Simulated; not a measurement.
# C2H6AlBr: the cost of one run

Program: an electronic-structure code through its Python package. Level of theory: CAM-B3LYP/def2-SVPD. These are calculated values, not measurements.

## Step 1: The structure

Bond lengths: C1–C2 1.458 Å, C2–Al3 1.990 Å, Al3–Br4 2.330 Å, C1–H5 1.155 Å, C1–H6 1.148 Å, C1–H7 1.136 Å, C2–H8 1.130 Å, C2–H9 1.097 Å, Al3–H10 1.639 Å. Angles (14 of 15 angles, heavy atoms first): C1–C2–Al3 110.3°, C2–Al3–Br4 123.0°, C1–C2–H8 109.1°, C1–C2–H9 110.6°, Al3–C2–H8 107.7°, Al3–C2–H9 110.2°, C2–C1–H5 112.5°, C2–C1–H6 112.5°, C2–C1–H7 113.5°, C2–Al3–H10 118.2°, Br4–Al3–H10 118.8°, H8–C2–H9 108.8°, H5–C1–H6 104.9°, H5–C1–H7 107.3°.

No structure file is read: the coordinates are typed or built in the script.

## Step 2: The script

File bde_c2h6albr.py:

```python
"""Cost of removing each kind of hydrogen from C2H6AlBr, fragments frozen."""

import dft as az
from ase import Atoms


def total_energy(molecule, charge=0, unpaired=0):
    calc = (
        molecule.calculation()
        .basis(gaussian="def2-SVPD")
        .functional("cam_b3lyp")
    )
    if charge:
        calc = calc.charge(charge)
    if unpaired:
        calc = calc.spin("collinear", total=unpaired)
    report = calc.run(threads=1).report
    if report["published_state_doubts"]:
        print("  doubts:", report["published_state_doubts"])
    return report["free_energy_ev"]

def without(molecule, index):
    rest = az.Crystal.molecule()
    for i, site in enumerate(molecule.cartesian_sites):
        if i != index:
            rest = rest.atom(site.symbol, site.position_ang)
    return rest

atoms = Atoms(["C", "C", "Al", "Br", "H", "H", "H", "H", "H", "H"], positions=[
    (-0.834, 0.8693, 0.3088),
    (-0.1015, -0.3366, 0.6759),
    (1.1965, -0.8176, -0.7534),
    (0.5586, -1.2764, -2.9468),
    (-1.4411, 0.7378, -0.6647),
    (-1.6082, 1.1709, 1.1007),
    (-0.1686, 1.7799, 0.1723),
    (0.4852, -0.1401, 1.6215),
    (-0.7927, -1.1686, 0.8561),
    (2.7888, -0.8697, -0.3674),
])
c2h6albr = az.Crystal.molecule_from_ase(atoms)

whole = total_energy(c2h6albr, 0)
hydrogen = total_energy(az.Crystal.molecule().atom("H", (0, 0, 0)), 0, 1)
print(f"E(molecule) = {whole:.5f} eV, E(H) = {hydrogen:.5f} eV")
for index in [6, 8, 9]:
    radical = total_energy(without(c2h6albr, index), 0, 1)
    print(f"H{index}: homolysis {23.060548 * (radical + hydrogen - whole):.1f} kcal/mol")
    anion = total_energy(without(c2h6albr, index), -1)
    print(f"H{index}: loss of a proton {23.060548 * (anion - whole):.1f} kcal/mol")
```

## Step 3: The calls as engine input

The engine receives this input (first run):

```yaml
crystal:
  periodic: [false, false, false]
  atoms:
    - { symbol: C, position_ang: [-0.834, 0.8693, 0.3088] }
    - { symbol: C, position_ang: [-0.1015, -0.3366, 0.6759] }
    - { symbol: Al, position_ang: [1.1965, -0.8176, -0.7534] }
    - { symbol: Br, position_ang: [0.5586, -1.2764, -2.9468] }
    - { symbol: H, position_ang: [-1.4411, 0.7378, -0.6647] }
    - { symbol: H, position_ang: [-1.6082, 1.1709, 1.1007] }
    - { symbol: H, position_ang: [-0.1686, 1.7799, 0.1723] }
    - { symbol: H, position_ang: [0.4852, -0.1401, 1.6215] }
    - { symbol: H, position_ang: [-0.7927, -1.1686, 0.8561] }
    - { symbol: H, position_ang: [2.7888, -0.8697, -0.3674] }
basis:
  gaussian:
    orbitals: def2-SVPD
hamiltonian:
  xc: cam_b3lyp
```

## Step 4: The run

Started as:

```sh
> python bde_c2h6albr.py
```

What time and memory should one allow on 1 thread of Intel Xeon 6975P-C (Granite Rapids), shared host?

About 40 s, with a peak of 0.7 GiB.
